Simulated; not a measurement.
# CrCdC4N4: a trial structure relaxed

Aim: relax a trial structure of CrCdC4N4 and see where it ends.

Computed with an electronic-structure code (DFT PBE, scalar-relativistic, plane waves, PAW, unless a step's input says otherwise).

**1. The structure to begin with**

Symmetry: P4/mmm, No. 123, tetragonal system. Conventional cell: a = 7.355 Å, b = 7.355 Å, c = 4.366 Å, α = 90.00°, β = 90.00°, γ = 90.00°. Cr (site symmetry 4/mmm) has 4 N at 2.03 Å in its first shell of neighbours. Cd (site symmetry 4/mmm) is surrounded by 4 C at 2.00 Å. C (site symmetry m2m) is surrounded by 1 N at 1.17 Å and 1 Cd at 2.00 Å. Around N (site symmetry m2m) lie 1 C at 1.17 Å and 1 Cr at 2.03 Å.

Structure file:

```cif
data_structure
_symmetry_space_group_name_H-M 'P 1'
_symmetry_Int_Tables_number 1
_cell_length_a 7.3553
_cell_length_b 7.3553
_cell_length_c 4.3664
_cell_angle_alpha 90.000
_cell_angle_beta 90.000
_cell_angle_gamma 90.000
_cell_volume 236.22
loop_
_atom_site_label
_atom_site_type_symbol
_atom_site_fract_x
_atom_site_fract_y
_atom_site_fract_z
_atom_site_occupancy
Cr1 Cr 0.50000 0.50000 0.00000 1
Cd1 Cd 0.00000 0.00000 0.00000 1
C1 C 0.19237 0.80763 0.00000 1
C2 C 0.80763 0.19237 0.00000 1
C3 C 0.19237 0.19237 0.00000 1
C4 C 0.80763 0.80763 0.00000 1
N1 N 0.30485 0.69515 0.00000 1
N2 N 0.69515 0.30485 0.00000 1
N3 N 0.30485 0.30485 0.00000 1
N4 N 0.69515 0.69515 0.00000 1
```

A structure generator made this guess: stacked square cyanide-bridged sheets (P4/mmm, No. 123). The dimensions are guesses.

**2. The guess as it stands, on a coarse mesh**

Input file input.yaml:

```yaml
crystal:
  lattice:
    - [7.35532474, 0.0, 0.0]
    - [0.0, 7.35532474, 0.0]
    - [0.0, 0.0, 4.36635023]
  atoms:
    - { symbol: Cr, position: [0.5, 0.5, 0.0], spin: 3.0 }
    - { symbol: Cd, position: [0.0, 0.0, 0.0] }
    - { symbol: C, position: [0.19236685, 0.80763315, 0.0] }
    - { symbol: C, position: [0.80763315, 0.19236685, 0.0] }
    - { symbol: C, position: [0.19236685, 0.19236685, 0.0] }
    - { symbol: C, position: [0.80763315, 0.80763315, 0.0] }
    - { symbol: "N", position: [0.30484522, 0.69515478, 0.0] }
    - { symbol: "N", position: [0.69515478, 0.30484522, 0.0] }
    - { symbol: "N", position: [0.30484522, 0.30484522, 0.0] }
    - { symbol: "N", position: [0.69515478, 0.69515478, 0.0] }
basis:
  ecutwfc: 420
kpoints:
  mp_grid: { grid: [4, 4, 4] }
hamiltonian:
  xc: pbe
scf:
  occupations: { method: gaussian, width: 0.1 }
  lower_state_search: "off"
output:
  forces: true
  stress: true
  eigenvalues: true
  populations: true
magnetization:
  spin_polarized: true
```

Command:

```
dft run input.yaml --threads 1 --pin off --max-ram 2560MiB --backend cpu --events-out ev --progress --plain --runs-dir out
```

Log (excerpt; [...] marks lines left out):

```text
[...]
SCF converged after 12 iterations
Magnetization: 4.0048 μB (37.0024 up, 32.9976 down)
Absolute magnetization: 4.4182 μB (∫|ρ↑−ρ↓|, with the PAW one-centre terms)
Spin contamination: 0.0243 ħ² per cell (⟨S²⟩ above its minimum at these occupations)
[...]
Free energy (F): -14165.315670 eV
[...]
E sigma→0 (E₀):  -14165.315075 eV
Entropy (-TS):   -0.001191 eV (-0.119 meV/atom)
Fermi energy:    1.729764 eV
[...]
--- Forces (eV/Å), atoms counted from 1 ---
  atom   1  Cr    -0.00000000    -0.00000000    -0.00000000
  atom   2  Cd    -0.00000000    -0.00000000    -0.00000000
  atom   3  C      3.31117359    -3.31117359    -0.00000000
[...]
  atom   8  N     -0.31941119     0.31941119     0.00000000
[...]
--- Stress (GPa, compression-positive) ---
       12.022575       0.000000      -0.000000
        0.000000      12.022575      -0.000000
       -0.000000      -0.000000       0.238544
  P = ⅓ Tr σ = 8.0946 GPa (80.946 kbar)
--- Band table (eV; the first three rows and the last of 36) ---
[...]
--- Löwdin populations: 10 sites ---
  site symbol       q [e]    m [muB]
     0     Cr     13.0347     3.8081
     1     Cd     18.4810    -0.0009
     2      C      4.2502     0.0985
     3      C      4.2502     0.0985
     4      C      4.2502     0.0985
     5      C      4.2502     0.0985
     6      N      5.2313    -0.0582
     7      N      5.2313    -0.0582
     8      N      5.2313    -0.0582
     9      N      5.2313    -0.0582
  spilling = 0.007975 (of n_electrons = 70.000000)
```

Run time: 21 s. Hardware: 1 thread of Intel Xeon Platinum 8488C (Sapphire Rapids), shared host; peak memory 0.72 GiB.

Site by site:

| atom | moment in the atom's sphere (μB) | Löwdin electrons |
| --- | --- | --- |
| Cr1 | 2.90 | 13.03 |
| Cd2 | 0.00 | 18.48 |
| C3 | 0.02 | 4.25 |
| C4 | 0.02 | 4.25 |
| C5 | 0.02 | 4.25 |
| C6 | 0.02 | 4.25 |
| N7 | -0.03 | 5.23 |
| N8 | -0.03 | 5.23 |
| N9 | -0.03 | 5.23 |
| N10 | -0.03 | 5.23 |

The Löwdin counts miss 0.56 of the 70 electrons, which the atomic orbitals do not span, so they are no charges.

Read-out: pressure 8.1 GPa, largest force 4.68 eV/Å, gap on this mesh 0.18 eV. A guess like this is first relaxed loosely on the coarse mesh.

**3. A loose first relaxation**

input.yaml: that of step 2 with these lines changed.

```diff
@@ -32 +32,6 @@
   spin_polarized: true
+relax:
+  adjacent_minimum: "off"
+  f_tol: 0.04
+  max_steps: 70
+  cell: { stress_tol: 0.4 }
```

Command:

```
dft run input.yaml --threads 1 --pin off --max-ram 2560MiB --backend cpu --events-out ev --progress --plain --runs-dir out
```

Log:

```text
Warning: RAYON_NUM_THREADS=1 ignored (pool sized by the plan → 1); use --threads N
Engine: dft, x86_64-unknown-linux-gnu
Pseudopotentials: kind: paw
Pseudopotential: Cr, paw, valence charge 14, recommended cutoff 420 eV (normal), Cr.paw
Pseudopotential: Cd, paw, valence charge 20, recommended cutoff 420 eV (normal), Cd.paw
Pseudopotential: C, paw, valence charge 4, recommended cutoff 420 eV (normal), C.paw
Pseudopotential: N, paw, valence charge 5, recommended cutoff 420 eV (normal), N.paw
Functional definition: PBE
  parameter kappa = 0.804
  parameter beta = 0.06672455060314922
  exchange = pbe_x(kappa = kappa, mu = beta*pi^2/3)
  correlation = pbe_c(beta = beta)
Crystal: 10 atoms, lattice volume = 236.223 Å³
Basis set: ecut = 420 eV, 4631 PW (Γ), exchange–correlation on 100×100×60 points (8 copies of the dense FFT grid, shifted against one another)
Bands: 47, of which v1, the nominal top of the filled ones, is band 35 counted from 1 (34 counted from 0)
Symmetry: 16 space group operations
Space group: P4/mmm (ITA 123), of the structure as read, at distance tolerance 6.2e-5 Å
Magnetic group: BNS 123.339 (UNI 999), of the structure as read, at distance tolerance 6.2e-5 Å
k-points: 18 of 64
Non-local potential: Cr, projectors of the file, l = 0: 3, l = 1: 2, l = 2: 3, l = 3: 1
Non-local potential: Cd, projectors of the file, l = 0: 3, l = 1: 2, l = 2: 2, l = 3: 1
Non-local potential: C, projectors of the file, l = 0: 2, l = 1: 2, l = 2: 1
Non-local potential: N, projectors of the file, l = 0: 2, l = 1: 2, l = 2: 1
PAW form: soft (Blöchl's): semilocal exchange-correlation on the pseudo side does not see the compensation charge
PAW one-centre angular grid: Cr, 590 points (default); XC on 64 Gauss nodes
PAW one-centre angular grid: Cd, 590 points (default); XC on 64 Gauss nodes
PAW one-centre angular grid: C, 110 points (default); XC on 64 Gauss nodes
PAW one-centre angular grid: N, 110 points (default); XC on 64 Gauss nodes
Initial density: superposition of atomic densities (chi_scale 0.1, normalization cell, long waves kept (reshape's long-wave potential 0.38 eV rms))
Starting moments: Σ|m| = 3 μB on 1 of 10 sites
Initial wavefunctions: pseudopotential atomic-orbital guess
Functional: x = pbe(κ = 0.804, μ = 0.2195149727645171), c = pbe(β = 0.06672455060314922)
SCF iter   1: F=—  HF=-14170.902693 eV  |F-HF|=—  |Δ(HF+E_count)|=         —  Δρ=4.87e-2 (↑4.54e-2 ↓4.87e-2)  dr2=2.19e1  dr2_m=4.83e-1  M=3.682 μB ∫|m|=3.831 μB  β_m=0.30  ethr=3.10e-3  ⟨swp⟩=6.4  Hψ=7026  notcnv=0
preconditioner: auto → none  [metal: Δε(μ)=0.060 eV  Ē_g=12.076 eV  σ=0.100 eV  W_gap=0.33  n_scr=38 (ndim 8)  ℏωp=17.8 eV  f_vac=0.310  D(μ)=2.15/eV (n_scr^D=8)  sad-step TF]
SCF iter   2: F=—  HF=-14168.019852 eV  |F-HF|=—  |Δ(HF+E_count)|=    2.88e0  Δρ=3.82e-2 (↑3.82e-2 ↓3.25e-2)  dr2=8.31e0  dr2_m=9.05e-1  M=4.000 μB ∫|m|=4.190 μB  β_m=0.30  ethr=3.10e-3  ⟨swp⟩=2.5  Hψ=3040  notcnv=0  defer=207
Mixer restart at iter 2: flushing history
preconditioner: auto → Resta (q_TF=auto, 2.228 Å⁻¹)  ε∞=3.3  [insulator: Δε(μ)=0.691 eV  Ē_g=11.638 eV  σ=0.100 eV  W_gap=1.00  n_scr=38 (ndim 8)  ℏωp=17.8 eV  f_vac=0.307  D(μ)=0.00/eV (n_scr^D=0)  ε∞_Penn≈3.3]
spin=Collinear: Resta preconditioning applied to the charge; magnetization (m = ρ↑ − ρ↓) channel mixes plain (no charge-response kernel on spin).
spin-set hold released at iteration 2 (the charge has settled, or the pull on large starting moments outlasts its swing): the magnetisation degrees of freedom join the quasi-Newton model from the next iteration; the mixer history was flushed
SCF iter   3: F=—  HF=-14166.375690 eV  |F-HF|=—  |Δ(HF+E_count)|=    1.64e0  Δρ=2.52e-2 (↑2.52e-2 ↓2.16e-2)  dr2=3.27e0  dr2_m=4.40e-1  M=4.000 μB ∫|m|=4.237 μB  β_m=0.55  ethr=3.10e-3  ⟨swp⟩=2.5  Hψ=2736  notcnv=0  defer=200
SCF iter   4: F=—  HF=-14165.404328 eV  |F-HF|=—  |Δ(HF+E_count)|=   9.71e-1  Δρ=7.82e-3 (↑7.82e-3 ↓6.70e-3)  dr2=6.45e-1  dr2_m=3.61e-3  M=4.000 μB ∫|m|=4.330 μB  β_m=0.51  ethr=3.10e-3  ⟨swp⟩=2.8  Hψ=3051  notcnv=0  defer=198
SCF iter   5: F=—  HF=-14165.315356 eV  |F-HF|=—  |Δ(HF+E_count)|=   8.90e-2  Δρ=2.83e-3 (↑2.83e-3 ↓2.62e-3)  dr2=9.54e-2  dr2_m=2.85e-3  M=4.004 μB ∫|m|=4.361 μB  β_m=0.60  ethr=9.21e-4  ⟨swp⟩=2.3  Hψ=2157  notcnv=0  defer=196
SCF iter   6: F=—  HF=-14165.316193 eV  |F-HF|=—  |Δ(HF+E_count)|=   8.37e-4  Δρ=2.62e-3 (↑2.62e-3 ↓1.07e-3)  dr2=3.28e-2  dr2_m=2.19e-3  M=4.004 μB ∫|m|=4.381 μB  β_m=0.53  ethr=1.36e-4  ⟨swp⟩=2.0  Hψ=2631  notcnv=0  defer=196
SCF iter   7: F=—  HF=-14165.313743 eV  |F-HF|=—  |Δ(HF+E_count)|=   2.45e-3  Δρ=6.08e-4 (↑6.08e-4 ↓4.33e-4)  dr2=4.87e-3  dr2_m=8.31e-5  M=4.004 μB ∫|m|=4.397 μB  β_m=0.64  ethr=4.69e-5  ⟨swp⟩=2.0  Hψ=2897  notcnv=0  defer=196
SCF iter   8: F=—  HF=-14165.315904 eV  |F-HF|=—  |Δ(HF+E_count)|=   2.16e-3  Δρ=2.41e-4 (↑1.98e-4 ↓2.41e-4)  dr2=4.93e-4  dr2_m=2.17e-5  M=4.005 μB ∫|m|=4.410 μB  β_m=0.72  ethr=6.96e-6  ⟨swp⟩=2.0  Hψ=2134  notcnv=0  defer=196
SCF iter   9: F=—  HF=-14165.316291 eV  |F-HF|=—  |Δ(HF+E_count)|=   3.87e-4  Δρ=7.35e-5 (↑7.35e-5 ↓4.77e-5)  dr2=4.32e-5  dr2_m=1.08e-6  M=4.005 μB ∫|m|=4.414 μB  β_m=0.86  ethr=7.05e-7  ⟨swp⟩=2.2  Hψ=2430  notcnv=0  defer=196
SCF iter  10: F=—  HF=-14165.315682 eV  |F-HF|=—  |Δ(HF+E_count)|=   6.09e-4  Δρ=2.50e-5 (↑2.50e-5 ↓2.38e-5)  dr2=6.71e-6  dr2_m=4.07e-8  M=4.005 μB ∫|m|=4.415 μB  β_m=0.86  ethr=6.17e-8  ⟨swp⟩=2.0  Hψ=2494  notcnv=0  defer=196
SCF iter  11: F=—  HF=-14165.315671 eV  |F-HF|=—  |Δ(HF+E_count)|=   1.15e-5  Δρ=6.06e-6 (↑6.06e-6 ↓5.87e-6)  dr2=3.95e-7  dr2_m=6.50e-9  M=4.005 μB ∫|m|=4.415 μB  β_m=0.93  ethr=9.58e-9  ⟨swp⟩=2.0  Hψ=2687  notcnv=0  defer=196
SCF iter  12: F=-14165.315670 eV  HF=-14165.315670 eV  |F-HF|=2.52e-9  |Δ(HF+E_count)|=   4.42e-7  Δρ=1.78e-6 (↑1.78e-6 ↓1.46e-6)  dr2=2.88e-8  dr2_m=6.16e-10  M=4.005 μB ∫|m|=4.415 μB  ethr=1.43e-10  ⟨swp⟩=11.4  Hψ=8105  notcnv=0
SCF 1 converged in 12 iterations: F = -14165.315670 eV  dr2 = 2.88e-8
relax step   1: F+E_penalty+E_count = -14165.31567038 eV  Δ(F+E_penalty+E_count) = +0.000e0 eV  max|allowed force component| = 3.311e0 eV/Å  Δτ_max = 0.0000 Å  P = +8.095 GPa  Ω = 236.223 Å³  (12 SCF iters, dr2 threshold 1.00e-7 eV, accepted)
[... from here on, the SCF cycles and remarks between the steps are left out ...]
relax step   2: F+E_penalty+E_count = -14167.59660280 eV  Δ(F+E_penalty+E_count) = -2.281e0 eV  max|allowed force component| = 5.084e-1 eV/Å  Δτ_max = 0.1483 Å  P = +1.261 GPa  Ω = 256.555 Å³  energy of the carried Pulay correction = -3.165e-2 eV  (10 SCF iters, dr2 threshold 1.00e-6 eV, accepted)
relax step   3: F+E_penalty+E_count = -14167.69015308 eV  Δ(F+E_penalty+E_count) = -9.355e-2 eV  max|allowed force component| = 1.493e-1 eV/Å  Δτ_max = 0.0311 Å  P = +0.552 GPa  Ω = 260.763 Å³  energy of the carried Pulay correction = -3.788e-2 eV  (9 SCF iters, dr2 threshold 1.00e-6 eV, accepted)
relax step   4: F+E_penalty+E_count = -14167.70285197 eV  Δ(F+E_penalty+E_count) = -1.270e-2 eV  max|allowed force component| = 2.342e-2 eV/Å  Δτ_max = 0.0160 Å  P = +0.072 GPa  Ω = 263.344 Å³  energy of the carried Pulay correction = -4.165e-2 eV  (8 SCF iters, dr2 threshold 1.00e-6 eV, accepted)
relax step   5: F+E_penalty+E_count = -14167.77704679 eV  Δ(F+E_penalty+E_count) = -7.419e-2 eV  max|allowed force component| = 2.788e-2 eV/Å  Δτ_max = 0.0000 Å  P = +0.454 GPa  Ω = 263.344 Å³  stress off target by 5.65e-1 GPa  SCF on the basis re-selected at this cell (its energy is not comparable with the rows above)  (8 SCF iters)
relax step   6: F+E_penalty+E_count = -14167.77767549 eV  Δ(F+E_penalty+E_count) = -6.287e-4 eV  max|allowed force component| = 1.564e-2 eV/Å  Δτ_max = 0.0039 Å  P = +0.125 GPa  Ω = 267.545 Å³  energy of the carried Pulay correction = -6.422e-3 eV  (7 SCF iters, dr2 threshold 7.97e-7 eV, accepted)
relax step   7: F+E_penalty+E_count = -14167.77199717 eV  Δ(F+E_penalty+E_count) = +5.678e-3 eV  max|allowed force component| = 1.281e-2 eV/Å  Δτ_max = 0.0019 Å  P = -0.062 GPa  Ω = 273.277 Å³  energy of the carried Pulay correction = -1.623e-2 eV  (12 SCF iters, accepted)
relax step   8: F+E_penalty+E_count = -14167.76702366 eV  Δ(F+E_penalty+E_count) = +4.974e-3 eV  max|allowed force component| = 9.397e-3 eV/Å  Δτ_max = 0.0004 Å  P = -0.076 GPa  Ω = 276.588 Å³  energy of the carried Pulay correction = -2.249e-2 eV  (11 SCF iters, accepted)
relax step   9: F+E_penalty+E_count = -14167.79380090 eV  Δ(F+E_penalty+E_count) = -2.678e-2 eV  max|allowed force component| = 7.469e-3 eV/Å  Δτ_max = 0.0000 Å  P = -0.029 GPa  Ω = 276.588 Å³  stress off target by 1.66e-1 GPa  SCF on the basis re-selected at this cell (its energy is not comparable with the rows above)  (8 SCF iters)
basis re-selected at this cell: Δ(F+E_penalty+E_count) = -2.678e-2 eV, ΔP = +0.048 GPa vs the last step (what re-selecting the basis moved, of the pressure what is left beyond the Pulay correction that the steps carried, after the strain that the cell walked since its last selection, with what the two solves' SCF thresholds leave and, on support functions, any second-order correction that the steps lacked; it is no measure of the basis error at this ecutwfc). The dense FFT grid was sized anew with the basis: this SCF ran on 54×54×32 points, the steps before it on 54×54×30, so part of this shift can come from that change (see relax.cell in the input reference). This SCF's stress stands 1.66e-1 GPa from its target on what of the cell is left free (relax.cell.stress_tol is 4.00e-1 GPa) and its largest allowed force component is 7.47e-3 eV/Å (relax.f_tol is 4.00e-2 eV/Å): within both
SCF converged after 8 iterations
Magnetization: 4.0000 μB (37.0000 up, 33.0000 down)
Absolute magnetization: 4.4393 μB (∫|ρ↑−ρ↓|, with the PAW one-centre terms)
Spin contamination: 0.0165 ħ² per cell (⟨S²⟩ above its minimum at these occupations)
Per-site moments (μB) at R_I (Å): [(2.835821442559076, 0.82270980927918), (0.00041726218618126073, 0.9577622903520241), (0.02385447088100715, 0.4819071397760024), (0.023854470881007145, 0.4819071397760023), (0.023854470881007218, 0.48190713977600214), (0.02385447088100727, 0.4819071397760027), (-0.027250089940428896, 0.4819071397760024), (-0.027250089940428854, 0.4819071397760023), (-0.02725008994042882, 0.48190713977600214), (-0.027250089940428938, 0.4819071397760027)]
Free energy (F): -14167.793801 eV
Harris-Foulkes:  -14167.793801 eV  (|F-HF|=3.50e-9)
Internal energy: -14167.793801 eV  (E = F + TS)
E sigma→0 (E₀):  -14167.793801 eV
Fermi energy:    0.581735 eV
--- Per-component energies (eV) ---
  E_band       = -1342.722245
  E_kinetic    = 1695.440442
  E_local      = -11168.791550  (includes V_loc(G=0)·N_el)
  E_nonlocal   = 420.342947
  E_hartree    = 4757.944653
  E_xc         = -731.288358
  E_vxc        = -918.322353  (∫ρ·V_xc dr)
  E_paw        = -6188.185999  (= ΣΔE_a)
  E_vpaw       = -887.280559  (= ΣTr[D̂ρ^β])
  E_aug_tail   = 0.000825  (compensation charges beyond the density's cutoff)
  E_ewald      = -2953.256761
  E_smearing   = -0.000000  (= −TS)
  E_closure    = 0.000000  (closes the sum)
  Σ components = -14167.793801   (vs F -14167.793801, Δ=0.00e0)
--- Forces (eV/Å), atoms counted from 1 ---
  atom   1  Cr     0.00000000    -0.00000000     0.00000000
  atom   2  Cd     0.00000000     0.00000000     0.00000000
  atom   3  C     -0.00746907     0.00746907     0.00000000
  atom   4  C      0.00746907    -0.00746907    -0.00000000
  atom   5  C     -0.00746907    -0.00746907     0.00000000
  atom   6  C      0.00746907     0.00746907    -0.00000000
  atom   7  N      0.00339694    -0.00339694     0.00000000
  atom   8  N     -0.00339694     0.00339694    -0.00000000
  atom   9  N      0.00339694     0.00339694     0.00000000
  atom  10  N     -0.00339694    -0.00339694    -0.00000000
  max |Σ_I F_I| component: 7.81e-18 eV/Å
--- Stress (GPa, compression-positive) ---
       -0.125807      -0.000000      -0.000000
       -0.000000      -0.125807       0.000000
       -0.000000       0.000000       0.165567
  P = ⅓ Tr σ = -0.0287 GPa (-0.287 kbar)
--- Band table (eV; the first three rows and the last of 36) ---
  k-point 0 ↑: bands = ["-101.9825", "-72.3185", "-63.2695", "-62.9512", "-62.9512", "-43.7287", "-43.7287", "-43.6092", "-17.6593", "-17.5115", "-17.5115", "-17.4654", "-8.6819", "-8.6286", "-7.9798", "-7.9798", "-7.8478", "-7.8281", "-6.7517", "-6.7059", "-6.7059", "-5.5448", "-4.5714", "-3.8763", "-3.8261", "-3.8261", "-3.7764", "-3.7764", "-3.4874", "-3.4874", "-3.4347", "-2.9895", "-1.6936", "-0.6624", "-0.6605", "-0.4276", "-0.4276", "2.8646", "3.0703", "3.4685", "3.9911", "4.4910", "4.4910", "4.8436", "5.0285", "5.0285", "5.1467"]
[... 3 lines left out ...]
--- Relaxed structure (7 steps of the walk, 7 accepted, 2 SCFs on fresh bases) ---
  F+E_penalty+E_count = -14167.79380090 eV   max|allowed force component| = 7.469e-3 eV/Å   (the final SCF, on the basis selected at the relaxed cell)
  cell:  # Å, volume = 276.5876 Å³
    - [7.756333099638786, -1.7807295262282904e-33, -7.743032028338792e-34]
    - [-2.5827823236145977e-33, 7.756333099638786, 3.992361022704163e-34]
    - [-8.677564476239989e-34, 2.3699900529106153e-34, 4.597479298591375]
  atoms:
    - { symbol: Cr, position: [0.5, 0.5, -1.8454309401927854e-33] }
    - { symbol: Cd, position: [-1.1985764363441117e-19, 1.5385262480364994e-20, 2.6251101418141086e-33] }
    - { symbol: C, position: [0.21167147259603114, 0.788328527403969, 3.0104206293417125e-33] }
    - { symbol: C, position: [0.788328527403969, 0.21167147259603117, 2.889466955422285e-33] }
    - { symbol: C, position: [0.21167147259603114, 0.21167147259603114, -2.0997859444137008e-33] }
    - { symbol: C, position: [0.788328527403969, 0.788328527403969, -2.217638242078784e-33] }
    - { symbol: N, position: [0.3181759726776073, 0.6818240273223927, 8.7098790988654e-34] }
    - { symbol: N, position: [0.6818240273223927, 0.3181759726776073, 9.12684190639391e-34] }
    - { symbol: N, position: [0.3181759726776073, 0.3181759726776073, -2.046717950728254e-33] }
    - { symbol: N, position: [0.6818240273223927, 0.6818240273223927, -2.0990967496905135e-33] }
--- Löwdin populations: 10 sites ---
  site symbol       q [e]    m [muB]
     0     Cr     13.0390     3.7655
     1     Cd     18.6273    -0.0038
     2      C      4.2046     0.1145
     3      C      4.2046     0.1145
     4      C      4.2046     0.1145
     5      C      4.2046     0.1145
     6      N      5.2360    -0.0638
     7      N      5.2360    -0.0638
     8      N      5.2360    -0.0638
     9      N      5.2360    -0.0638
  spilling = 0.008164 (of n_electrons = 70.000000)
```

Run time: 3.6 min. Hardware: 1 thread of Intel Xeon Platinum 8488C (Sapphire Rapids), shared host; peak memory 0.82 GiB.

Step by step:

```csv
step,E - E(step 1) (eV/cell),largest force component (eV/Å),pressure (GPa),volume (Å³)
1,0.0000,3.3112,8.09,236.22
2,-2.2809,0.5084,1.26,256.56
3,-2.3745,0.1493,0.55,260.76
4,-2.3872,0.0234,0.07,263.34
5,-2.4614,0.0279,0.45,263.34
6,-2.4620,0.0156,0.12,267.54
7,-2.4563,0.0128,-0.06,273.28
8,-2.4514,0.0094,-0.08,276.59
9,-2.4781,0.0075,-0.03,276.59
```

Step 1 is the start. Steps 5, 9 each repeat the geometry before them on a plane-wave basis chosen anew, so the energy can jump there without any move. The walk judges its steps with a correction for the finite basis (Pulay term) that this column leaves out, so accepted steps can climb here and lower ones be refused.

|  | before | after | change |
| --- | --- | --- | --- |
| a (Å) | 7.355 | 7.756 | +5.5 % |
| b (Å) | 7.355 | 7.756 | +5.5 % |
| c (Å) | 4.366 | 4.597 | +5.3 % |
| volume (Å³/atom) | 23.62 | 27.66 | +17.1 % |
| shortest distance (Å) | 1.170 | 1.168 | -0.1 % |
| space group (0.01 Å) | P4/mmm | P4/mmm | same |

The end holds layers, chains or molecules that no bond joins, and this functional has no dispersion term, so the space between them comes out too large.

Forces and stress were held to the start's 16 operations: a distortion of lower symmetry was not tested.

Site by site:

| atom | moment in the atom's sphere (μB) | Löwdin electrons |
| --- | --- | --- |
| Cr1 | 2.84 | 13.04 |
| Cd2 | 0.00 | 18.63 |
| C3 | 0.02 | 4.20 |
| C4 | 0.02 | 4.20 |
| C5 | 0.02 | 4.20 |
| C6 | 0.02 | 4.20 |
| N7 | -0.03 | 5.24 |
| N8 | -0.03 | 5.24 |
| N9 | -0.03 | 5.24 |
| N10 | -0.03 | 5.24 |

The Löwdin counts miss 0.57 of the 70 electrons, which the atomic orbitals do not span, so they are no charges.

(Part 1 of 4 ends here.)
